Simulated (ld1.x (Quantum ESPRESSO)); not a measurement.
# A TM potential for Lu, from input to tests

Do these settings give a usable potential? It is generated, then checked for transferability, scattering, ghosts and hardness.

Method: ld1.x (Quantum ESPRESSO) 7.5, PBEsol, scalar-relativistic.

## Step 1: The design

Typed settings, in words:

```
element                 : lutetium (Lu, Z = 71)
type                    : norm-conserving Troullier–Martins (Kleinman–Bylander form)
frozen core             : [Xe]
valence charge          : 17
reference configuration : 4f13.5 5d1.5 6s2 6p0
partial waves           : 6p (bound, empty): rc 3.95 bohr; 5d (bound): rc 2.00 bohr; 4f (bound): rc 0.95 bohr; 6s (bound): rc 2.55 bohr
local potential         : the s channel
core correction         : Bessel-smoothed model core inside 0.85 bohr
```

The nodes and maxima of the atom's own shells, from an earlier all-electron run, set the scale for the radii.

All-electron outer shells of the reference configuration (PBEsol, scalar-relativistic, ld1.x):

```json
{"shell": "5s", "level (eV)": "-63.17", "outermost node (bohr)": "0.57", "outermost maximum (bohr)": "1.04"}
{"shell": "5p", "level (eV)": "-33.31", "outermost node (bohr)": "0.61", "outermost maximum (bohr)": "1.19"}
{"shell": "4f", "level (eV)": "-13.16", "outermost node (bohr)": "–", "outermost maximum (bohr)": "0.47"}
{"shell": "6s", "level (eV)": "-4.88", "outermost node (bohr)": "1.40", "outermost maximum (bohr)": "3.00"}
{"shell": "5d", "level (eV)": "-2.30", "outermost node (bohr)": "0.68", "outermost maximum (bohr)": "1.78"}
{"shell": "6p", "level (eV)": "-1.35", "outermost node (bohr)": "1.71", "outermost maximum (bohr)": "4.16"}
```

## Step 2: Generation

File Lu.in:

```
 &input
   title='Lu', zed=71., rel=1, dft='PBESOL', iswitch=3,
   config='[Xe] 4f13.5 5d1.5 6s2 6p0',
   nld=4, rlderiv=4.30, eminld=-3.0, emaxld=5.0, deld=0.02
 /
 &inputp
   pseudotype=2, tm=.true., lloc=0,
   nlcc=.true., new_core_ps=.true., rcore=0.85,
   file_pseudopw='Lu.UPF', file_wfcaegen='ae.wfc', file_wfcncgen='nc.wfc', file_beta='beta', file_chi='chi'
 /
4
6P  2  1   0.00   0.00  3.95  3.95  0.0
5D  3  2   1.50   0.00  2.00  2.00  0.0
4F  4  3  13.50   0.00  0.95  0.95  0.0
6S  1  0   2.00   0.00  2.55  2.55  0.0
 &test
   configts(1)='4f13.5 5d1.5 6s2 6p0'
 /
```

Launch:

```bash
$ ld1.x < Lu.in > Lu.out
```

Output in Lu.out (without the banner and most projector matrices):

```text
     Program LD1 v.7.5
     --------------------------- All-electron run ----------------------------

     Lu
     scalar relativistic calculation

     atomic number is 71.00
     dft =PBESOL   lsd =0 sic =0 latt =0  beta=0.20 tr2=1.0E-14
     Exchange-correlation= PBESOL
                           (   1   4  10   8   0   0   0)
     mesh =1271 r(mesh) = 100.71756 a.u. xmin = -7.00 dx = 0.01250
     1 Ry =  13.60569312 eV, c = 137.03599908

     n l     nl                  e(Ry)          e(Ha)          e(eV)
     1 0     1S 1( 2.00)     -4647.0262     -2323.5131    -63226.0121
     2 0     2S 1( 2.00)      -791.2989      -395.6495    -10766.1705
     2 1     2P 1( 6.00)      -696.2045      -348.1023     -9472.3453
     3 0     3S 1( 2.00)      -179.5658       -89.7829     -2443.1177
     3 1     3P 1( 6.00)      -151.0357       -75.5179     -2054.9458
     4 0     4S 1( 2.00)       -35.9686       -17.9843      -489.3771
     4 1     4P 1( 6.00)       -26.6008       -13.3004      -361.9226
     3 2     3D 1(10.00)      -116.7823       -58.3911     -1588.9036
     5 0     5S 1( 2.00)        -4.6428        -2.3214       -63.1684
     5 1     5P 1( 6.00)        -2.4484        -1.2242       -33.3118
     4 2     4D 1(10.00)       -14.3870        -7.1935      -195.7451
     4 3     4F 1(13.50)        -0.9672        -0.4836       -13.1600
     5 2     5D 1( 1.50)        -0.1694        -0.0847        -2.3050
     6 0     6S 1( 2.00)        -0.3584        -0.1792        -4.8762
     6 1     6P 1( 0.00)        -0.0994        -0.0497        -1.3528

     final scf error:  2.8E-15 reached in  29 iterations

     Etot =  -29117.424208 Ry,  -14558.712104 Ha, -396162.738304 eV

     Ekin =   31818.475758 Ry,   15909.237879 Ha,  432912.416802 eV
     Encl =  -71749.180246 Ry,  -35874.590123 Ha, -976197.328254 eV
     Eh   =   11404.184448 Ry,    5702.092224 Ha,  155161.833913 eV
     Exc  =    -590.904167 Ry,    -295.452084 Ha,   -8039.660765 eV

     normalization and overlap integrals

     s(1S/1S) =  1.000000  <r> =   0.0193  <r2> =    0.0005  r(max) =   0.0121
     s(2S/2S) =  1.000000  <r> =   0.0818  <r2> =    0.0079  r(max) =   0.0689
     s(2P/2P) =  1.000000  <r> =   0.0729  <r2> =    0.0065  r(max) =   0.0564
     s(3S/3S) =  1.000000  <r> =   0.2127  <r2> =    0.0517  r(max) =   0.1969
     s(3P/3P) =  1.000000  <r> =   0.2124  <r2> =    0.0523  r(max) =   0.1920
     s(4S/4S) =  1.000000  <r> =   0.4778  <r2> =    0.2578  r(max) =   0.4437
     s(4P/4P) =  1.000000  <r> =   0.5076  <r2> =    0.2932  r(max) =   0.4664
     s(3D/3D) =  1.000000  <r> =   0.1925  <r2> =    0.0435  r(max) =   0.1572
     s(5S/5S) =  1.000000  <r> =   1.1626  <r2> =    1.5222  r(max) =   1.0380
     s(5P/5P) =  1.000000  <r> =   1.3782  <r2> =    2.1637  r(max) =   1.1910
     s(4D/4D) =  1.000000  <r> =   0.5467  <r2> =    0.3470  r(max) =   0.4782
     s(4F/4F) =  1.000000  <r> =   0.7068  <r2> =    0.6559  r(max) =   0.4664
     s(5D/5D) =  1.000000  <r> =   2.6721  <r2> =    9.0248  r(max) =   1.7768
     s(6S/6S) =  1.000000  <r> =   3.5489  <r2> =   14.3581  r(max) =   3.0036
     s(6P/6P) =  1.000000  <r> =   5.2023  <r2> =   31.5725  r(max) =   4.1571

     ------------------------ End of All-electron run ------------------------

     --------------------- Generating NC pseudopotential ---------------------

      Generating local pot.: lloc=0, matching radius rcloc =   2.5500

      Computing core charge for nlcc:

       r > 0.86 : true rho core
      Core charge pseudized with two Bessel functions
      Integrated core pseudo-charge :  22.58

      Wfc   6P  rcut= 3.905  Using Troullier-Martins method

      Wfc   5D  rcut= 1.988  Using Troullier-Martins method

      Wfc   4F  rcut= 0.939  Using Troullier-Martins method

     ------------------- End of pseudopotential generation -------------------

     [... the all-electron block is printed once more ...]


     Computing logarithmic derivative in   4.28915

       Warning: n=4, l=3 expected 0 nodes, found 1
       Setting wfc to zero for this iteration
       (This warning will only be printed once per wavefunction)

     Computing logarithmic derivative in   4.28915
     Computing the partial wave expansion
       no projector for channel:   0
     R is outside the sphere for l=    1 j= 0.00
     R is outside the sphere for l=    2 j= 0.00
     R is outside the sphere for l=    3 j= 0.00

     ---------------------- Testing the pseudopotential ----------------------

     Lu
     scalar relativistic calculation

     atomic number is 71.00   valence charge is 17.00
     dft =PBESOL   lsd =0 sic =0 latt =0  beta=0.20 tr2=1.0E-14
     mesh =1271 r(mesh) = 100.71756 xmin = -7.00 dx = 0.01250

     n l     nl             e AE (Ry)        e PS (Ry)    De AE-PS (Ry)
     4 3     4F   1(13.50)       -0.96724       -0.96720       -0.00004
     3 2     5D   1( 1.50)       -0.16942       -0.16941       -0.00000
     1 0     6S   1( 2.00)       -0.35839       -0.35839        0.00000
     2 1     6P   1( 0.00)       -0.09943       -0.09943       -0.00000

     eps = 4.9E-15  iter = 15

     Etot =  -29117.424208 Ry,  -14558.712104 Ha, -396162.738304 eV
     Etotps =  -338.656478 Ry,    -169.328239 Ha,   -4607.656114 eV

     Ekin =     640.571049 Ry,     320.285524 Ha,    8715.413111 eV
     Encl =    -476.210581 Ry,    -238.105290 Ha,   -6479.175025 eV
     Ehrt =     273.370740 Ry,     136.685370 Ha,    3719.398400 eV
     Ecxc =    -107.856458 Ry,     -53.928229 Ha,   -1467.461866 eV
     (Ecc =     -55.698725 Ry,     -27.849363 Ha,    -757.819763 eV)
     Epseu=    -668.531228 Ry,    -334.265614 Ha,   -9095.830734 eV

     ---------------------- End of pseudopotential test ----------------------
```

It took 1.9 s on 1 thread of Neoverse-V2, shared host. This counts the later configuration tests of the new file too.

All-electron and pseudo partial waves u(r) = r·R(r), from the program's wave files:

| r (bohr) | 5d AE | 5d PS |
| --- | --- | --- |
| 0.198 | 0.0608 | 0.0060 |
| 0.395 | -0.2538 | 0.0442 |
| 0.593 | -0.1173 | 0.1306 |
| 0.790 | 0.1431 | 0.2550 |
| 0.988 | 0.3591 | 0.3903 |
| 1.185 | 0.5014 | 0.5049 |
| 1.383 | 0.5834 | 0.5824 |
| 1.580 | 0.6216 | 0.6213 |
| 1.778 | 0.6312 | 0.6312 |
| 1.975 | 0.6227 | 0.6227 |
| 2.173 | 0.6034 | 0.6034 |
| 2.370 | 0.5783 | 0.5783 |
| 2.568 | 0.5500 | 0.5500 |
| 2.765 | 0.5206 | 0.5206 |
| 2.963 | 0.4908 | 0.4908 |
| 3.160 | 0.4613 | 0.4613 |
| 3.358 | 0.4323 | 0.4323 |
| 3.555 | 0.4043 | 0.4043 |
| 3.753 | 0.3771 | 0.3771 |
| 3.950 | 0.3511 | 0.3511 |
| 4.148 | 0.3262 | 0.3262 |
| 4.345 | 0.3027 | 0.3027 |
| 4.542 | 0.2803 | 0.2803 |
| 4.740 | 0.2592 | 0.2592 |
| 4.938 | 0.2393 | 0.2393 |
| 5.135 | 0.2208 | 0.2208 |

## Step 3: Testing the new file in other configurations

File Lu.test.in:

```
 &input
   title='Lu', zed=71., rel=1, dft='PBESOL', iswitch=2,
   config='[Xe] 4f13.5 5d1.5 6s2 6p0'
 /
 &test
   file_pseudo='Lu.UPF', nconf=8,
   configts(1)='4f13.5 5d1.5 6s2 6p0',
   configts(2)='4f14 5d1 6s2 6p0',
   configts(3)='4f14 5d1 6s1 6p0',
   configts(4)='4f14 5d1 6s0 6p0',
   configts(5)='4f14 5d0 6s2 6p0',
   configts(6)='4f14 5d1.5 6s1.5 6p0',
   configts(7)='4f14 5d1 6s0 6p2',
   configts(8)='4f13 5d2 6s1 6p0'
 /
```

Launch:

```bash
$ ld1.x < Lu.test.in > Lu.test.out
```

Lu.test.out, the pseudopotential blocks, each with the warnings that came before it:

```text
     Warning: n=4, l=3 expected 0 nodes, found 1
     ---------------------- Testing the pseudopotential ----------------------

     Lu
     scalar relativistic calculation

     atomic number is 71.00   valence charge is 17.00
     dft =PBESOL   lsd =0 sic =0 latt =0  beta=0.20 tr2=1.0E-14
     mesh =1271 r(mesh) = 100.71756 xmin = -7.00 dx = 0.01250

     n l     nl             e AE (Ry)        e PS (Ry)    De AE-PS (Ry)
     4 3     4F   1(13.50)       -0.96724       -0.96720       -0.00004
     3 2     5D   1( 1.50)       -0.16942       -0.16941       -0.00000
     1 0     6S   1( 2.00)       -0.35839       -0.35839        0.00000
     2 1     6P   1( 0.00)       -0.09943       -0.09943       -0.00000

     eps = 3.7E-15  iter = 16

     Etot =  -29117.424208 Ry,  -14558.712104 Ha, -396162.738304 eV
     Etotps =  -338.656476 Ry,    -169.328238 Ha,   -4607.656093 eV

     Ekin =     640.571050 Ry,     320.285525 Ha,    8715.413131 eV
     Encl =    -476.210580 Ry,    -238.105290 Ha,   -6479.175015 eV
     Ehrt =     273.370739 Ry,     136.685370 Ha,    3719.398389 eV
     Ecxc =    -107.856458 Ry,     -53.928229 Ha,   -1467.461865 eV
     (Ecc =     -55.698725 Ry,     -27.849363 Ha,    -757.819763 eV)
     Epseu=    -668.531228 Ry,    -334.265614 Ha,   -9095.830733 eV

     ---------------------- End of pseudopotential test ----------------------

     ---------------------- Testing the pseudopotential ----------------------

     Lu
     [...]
     n l     nl             e AE (Ry)        e PS (Ry)    De AE-PS (Ry)
     4 3     4F   1(14.00)       -0.70939       -0.55772       -0.15167  !
     3 2     5D   1( 1.00)       -0.12991       -0.12225       -0.00766  !
     1 0     6S   1( 2.00)       -0.34365       -0.34797        0.00433
     2 1     6P   1( 0.00)       -0.09697       -0.10087        0.00390

     eps = 8.5E-15  iter = 18

     Etot =  -29117.769752 Ry,  -14558.884876 Ha, -396167.439666 eV
     Etotps =  -338.963433 Ry,    -169.481717 Ha,   -4611.832451 eV
     dEtot_ae =      -0.345544 Ry
     dEtot_ps =      -0.306957 Ry,   Delta E=      -0.038587 Ry

     [...]
     ---------------------- End of pseudopotential test ----------------------

     ---------------------- Testing the pseudopotential ----------------------

     Lu
     [...]
     n l     nl             e AE (Ry)        e PS (Ry)    De AE-PS (Ry)
     4 3     4F   1(14.00)       -1.20411       -1.04099       -0.16312  !
     3 2     5D   1( 1.00)       -0.58079       -0.56979       -0.01100  !
     1 0     6S   1( 1.00)       -0.75168       -0.75656        0.00489
     2 1     6P   1( 0.00)       -0.44006       -0.44609        0.00603  !

     eps = 5.2E-15  iter = 13

     Etot =  -29117.226674 Ry,  -14558.613337 Ha, -396160.050714 eV
     Etotps =  -338.415692 Ry,    -169.207846 Ha,   -4604.380052 eV
     dEtot_ae =       0.197534 Ry
     dEtot_ps =       0.240785 Ry,   Delta E=      -0.043250 Ry

     [...]
     ---------------------- End of pseudopotential test ----------------------

     ---------------------- Testing the pseudopotential ----------------------

     Lu
     [...]
     n l     nl             e AE (Ry)        e PS (Ry)    De AE-PS (Ry)
     4 3     4F   1(14.00)       -1.78859       -1.61856       -0.17003  !
     3 2     5D   1( 1.00)       -1.10342       -1.09259       -0.01083  !
     1 0     6S   1( 0.00)       -1.19811       -1.20592        0.00781  !
     2 1     6P   1( 0.00)       -0.82259       -0.83245        0.00986  !

     eps = 2.1E-15  iter =  9

     Etot =  -29116.254984 Ry,  -14558.127492 Ha, -396146.830207 eV
     Etotps =  -337.437591 Ry,    -168.718795 Ha,   -4591.072306 eV
     dEtot_ae =       1.169224 Ry
     dEtot_ps =       1.218886 Ry,   Delta E=      -0.049662 Ry

     [...]
     ---------------------- End of pseudopotential test ----------------------

     ---------------------- Testing the pseudopotential ----------------------

     Lu
     [...]
     n l     nl             e AE (Ry)        e PS (Ry)    De AE-PS (Ry)
     4 3     4F   1(14.00)       -1.36254       -1.23196       -0.13058  !
     3 2     5D   1( 0.00)       -0.67874       -0.67156       -0.00718  !
     1 0     6S   1( 2.00)       -0.81487       -0.81755        0.00268
     2 1     6P   1( 0.00)       -0.48164       -0.48386        0.00222

     eps = 3.2E-15  iter = 12

     Etot =  -29117.380763 Ry,  -14558.690382 Ha, -396162.147209 eV
     Etotps =  -338.583145 Ry,    -169.291572 Ha,   -4606.658366 eV
     dEtot_ae =       0.043445 Ry
     dEtot_ps =       0.073332 Ry,   Delta E=      -0.029887 Ry

     [...]
     ---------------------- End of pseudopotential test ----------------------

     ---------------------- Testing the pseudopotential ----------------------

     Lu
     [...]
     n l     nl             e AE (Ry)        e PS (Ry)    De AE-PS (Ry)
     4 3     4F   1(14.00)       -0.66936       -0.51040       -0.15897  !
     3 2     5D   1( 1.50)       -0.11143       -0.10550       -0.00593  !
     1 0     6S   1( 1.50)       -0.33319       -0.33993        0.00674  !
     2 1     6P   1( 0.00)       -0.09456       -0.10033        0.00577  !

     eps = 3.2E-15  iter = 20

     Etot =  -29117.660890 Ry,  -14558.830445 Ha, -396165.958528 eV
     Etotps =  -338.848269 Ry,    -169.424134 Ha,   -4610.265558 eV
     dEtot_ae =      -0.236682 Ry
     dEtot_ps =      -0.191792 Ry,   Delta E=      -0.044890 Ry

     [...]
     ---------------------- End of pseudopotential test ----------------------

     ---------------------- Testing the pseudopotential ----------------------

     Lu
     [...]
     n l     nl             e AE (Ry)        e PS (Ry)    De AE-PS (Ry)
     4 3     4F   1(14.00)       -0.91816       -0.76421       -0.15395  !
     3 2     5D   1( 1.00)       -0.28459       -0.27508       -0.00951  !
     1 0     6S   1( 0.00)       -0.45804       -0.46073        0.00269
     2 1     6P   1( 2.00)       -0.18530       -0.18678        0.00148

     eps = 5.8E-15  iter = 19

     Etot =  -29117.249963 Ry,  -14558.624981 Ha, -396160.367580 eV
     Etotps =  -338.442147 Ry,    -169.221073 Ha,   -4604.739986 eV
     dEtot_ae =       0.174245 Ry
     dEtot_ps =       0.214330 Ry,   Delta E=      -0.040085 Ry

     [...]
     ---------------------- End of pseudopotential test ----------------------

     ---------------------- Testing the pseudopotential ----------------------

     Lu
     [...]
     n l     nl             e AE (Ry)        e PS (Ry)    De AE-PS (Ry)
     4 3     4F   1(13.00)       -1.74294       -1.90605        0.16311  !
     3 2     5D   1( 2.00)       -0.68536       -0.69857        0.01321  !
     1 0     6S   1( 1.00)       -0.79736       -0.79458       -0.00278
     2 1     6P   1( 0.00)       -0.46204       -0.45694       -0.00509  !

     eps = 1.5E-15  iter = 14

     Etot =  -29116.387206 Ry,  -14558.193603 Ha, -396148.629168 eV
     Etotps =  -337.585731 Ry,    -168.792865 Ha,   -4593.087854 eV
     dEtot_ae =       1.037002 Ry
     dEtot_ps =       1.070746 Ry,   Delta E=      -0.033743 Ry

     [...]
     ---------------------- End of pseudopotential test ----------------------
```

Excitation and ionisation energies from 4f13.5 5d1.5 6s2 6p0, with the error of the potential.

| valence configuration | charge | ΔE all-electron (eV) | error AE − PS (meV) |
| --- | --- | --- | --- |
| 4f14 5d1 6s2 6p0 | 0 | -4.701 | -525 |
| 4f14 5d1 6s1 6p0 | +1 | 2.688 | -588 |
| 4f14 5d1 6s0 6p0 | +2 | 15.908 | -676 |
| 4f14 5d0 6s2 6p0 | +1 | 0.591 | -407 |
| 4f14 5d1.5 6s1.5 6p0 | 0 | -3.220 | -611 |
| 4f14 5d1 6s0 6p2 | 0 | 2.371 | -545 |
| 4f13 5d2 6s1 6p0 | +1 | 14.109 | -459 |

## Step 4: Does it scatter like the atom?

Taken from the files of the generation run. The phase is arctan(r·u′/u) with u = r·R, unwrapped, with energies in Ry. A pole is an energy at which the radial function vanishes at the test radius. The pseudo phase is shifted by a multiple of π to meet the all-electron one at the reference energy. Levels narrower than the energy grid can be missing from the poles. The last column is the largest difference on the grid between −1 and +1 Ry.

| channel | radius (bohr) | reference (Ry) | poles AE | poles PS | window around the reference with phases within 0.05 rad (Ry) | largest difference near zero (rad) |
| --- | --- | --- | --- | --- | --- | --- |
| s | 4.29 | -0.36 | 0.03, 2.95 | 0.02, 2.39, 4.91 | below 0.8 | 0.052 |
| p | 4.29 | -0.10 | -2.45, 0.69, 3.86 | 0.66, 3.23 | -2.4 to 1.3 | 0.015 |
| d | 4.29 | -0.17 | -0.05, 1.97 | -0.04, 2.16 | below 0.6 | 0.232 |
| f | 4.29 | -0.97 | -0.97, 1.59, 4.11 | -0.97, 1.93 | below 0.4 | 0.356 |

Phases (rad) along the scan:

| E (Ry) | f AE | f PS | d AE | d PS |
| --- | --- | --- | --- | --- |
| -3.00 | 1.443 | 1.443 | 1.435 | 1.435 |
| -2.52 | 1.433 | 1.433 | 1.422 | 1.422 |
| -2.04 | 1.420 | 1.420 | 1.405 | 1.405 |
| -1.56 | 1.402 | 1.402 | 1.380 | 1.380 |
| -1.08 | 1.376 | 1.376 | 1.338 | 1.338 |
| -0.60 | -1.805 | -1.804 | 1.230 | 1.231 |
| -0.12 | -1.885 | -1.881 | -1.363 | -1.363 |
| 0.36 | -2.139 | -2.103 | -1.944 | -1.930 |
| 0.84 | -3.906 | -3.550 | -3.488 | -3.256 |
| 1.32 | -4.606 | -4.508 | -4.513 | -4.465 |
| 1.80 | -4.776 | -4.684 | -4.678 | -4.648 |
| 2.28 | -4.973 | -4.778 | -4.765 | -4.730 |
| 2.76 | -6.740 | -4.881 | -4.862 | -4.797 |
| 3.24 | -7.675 | -5.155 | -5.129 | -4.890 |
| 3.72 | -7.800 | -7.078 | -7.191 | -5.155 |
| 4.20 | -7.864 | -7.646 | -7.678 | -7.037 |
| 4.68 | -7.922 | -7.760 | -7.779 | -7.631 |

## Step 5: Cutoff and ghost test in a Bessel basis

A separate test, outside the generator: the pseudo-atom's Hamiltonian at the reference potential is diagonalised in spherical Bessel functions j_l(qr) that vanish at 20 bohr, with q² up to the cutoff.

All-electron valence levels (Ry): 6p -0.0994, 5d -0.1694, 4f -0.9672, 6s -0.3584. The lowest levels of each channel (Ry) by cutoff; the last column sums, over occupied levels, occupation times the distance from the level at 400 Ry. A positive value at high cutoff is not a bound level.

| cutoff (Ry) | p #1 | d #1 | f #1 | s #1 | Σ f·Δε (mRy) |
| --- | --- | --- | --- | --- | --- |
| 8 | -0.0993 | -0.0277 | 0.1015 | -0.3553 | 14624.4 |
| 25 | -0.0994 | -0.1686 | 0.1015 | -0.3583 | 14407.0 |
| 50 | -0.0994 | -0.1694 | 0.1015 | -0.3584 | 14405.6 |
| 100 | -0.0994 | -0.1694 | 0.1015 | -0.3584 | 14405.6 |
| 180 | -0.0994 | -0.1694 | 0.1015 | -0.3584 | 14405.4 |
| 400 | -0.0994 | -0.1694 | -0.9655 | -0.3584 | 0.0 |

The sum stays within 10 mRy only somewhere over 300 Ry and within 1 mRy only somewhere over 300 Ry. The sum leaves out empty levels, which can need more. Ghost test: no level below the all-electron spectrum of its channel (p, d, f, s tested).

## Step 6: Results

| quantity | value |
| --- | --- |
| cutoffs for 10 and 1 mRy, occupied levels | over 300 Ry and over 300 Ry |
| bound ghosts | none found |
| largest test error (AE − PS) | -676 meV, for 4f14 5d1 6s0 6p0 |
| largest phase difference near zero energy, channels read | 0.356 rad |

In words: By total energies transferability is poor: the largest error is 676 meV on 15.9 eV, for 4f14 5d1 6s0 6p0. By its cutoff, over 300 Ry for the looser tolerance, it is very hard. The slowest occupied level is 4f: taken alone it needs over 300 Ry to come within 1 mRy, against 25 Ry for 5d. No bound ghost shows below the valence levels. Near zero energy the largest phase difference among the channels read is 0.36 rad, in the f channel. These are tests on the free atom; a crystal test is still owed.
